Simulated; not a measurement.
# Zr2OF2: the cost of one run

Program: an electronic-structure code. Level of theory: DFT PBE, scalar-relativistic, plane waves, PAW. These are calculated values, not measurements.

### Step 1. The structure to begin with

It takes space group P-3m1 (No. 164, trigonal). The conventional cell has a = 3.451 Å, b = 3.451 Å, c = 6.041 Å, α = 90.00°, β = 90.00°, γ = 120.00°. Around Zr (site symmetry 3m) lie 4 F at 1.99 to 2.07 Å. Around O (site symmetry -3m) lie 6 F at 2.65 Å and 6 Zr at 3.04 Å. F (site symmetry 3m) is surrounded by 4 Zr at 1.99 to 2.07 Å.

Structure file:

```
CELL_PARAMETERS angstrom
3.45117 0.00000 0.00000
-1.72558 2.98880 0.00000
0.00000 0.00000 6.04082
ATOMIC_POSITIONS crystal
Zr 0.33333 0.66667 0.62000
Zr 0.66667 0.33333 0.38000
O 0.00000 0.00000 0.00000
F 0.33333 0.66667 0.29000
F 0.66667 0.33333 0.71000
```

The cell is invented: species swapped into a database cell of La2SeO2 (P-3m1, No. 164), with F on the La sites, O on the Se sites and Zr on the O sites. The dimensions are guesses.

### Step 2. A first look at the guess

File input.yaml:

```yaml
crystal:
  lattice:
    - [3.45116812, 0.0, 0.0]
    - [-1.72558406, 2.98879926, 0.0]
    - [0.0, 0.0, 6.0408161]
  atoms:
    - { symbol: Zr, position: [0.33333333, 0.66666667, 0.62] }
    - { symbol: Zr, position: [0.66666667, 0.33333333, 0.38] }
    - { symbol: O, position: [0.0, 0.0, 0.0] }
    - { symbol: F, position: [0.33333333, 0.66666667, 0.28999999] }
    - { symbol: F, position: [0.66666667, 0.33333333, 0.71000001] }
basis:
  ecutwfc: 420
kpoints:
  mp_grid: { grid: [6, 6, 4] }
hamiltonian:
  xc: pbe
scf:
  occupations: { method: gaussian, width: 0.1 }
  lower_state_search: "off"
output:
  forces: true
  stress: true
  eigenvalues: true
```

Command:

```bash
$ dft run input.yaml --threads 1 --pin off --max-ram 2560MiB --backend cpu --events-out ev --progress --plain --runs-dir out
```

What time and memory should one allow on 1 thread of Arm Neoverse V1, shared host?

About 2.7 s, with a peak of 0.34 GiB.
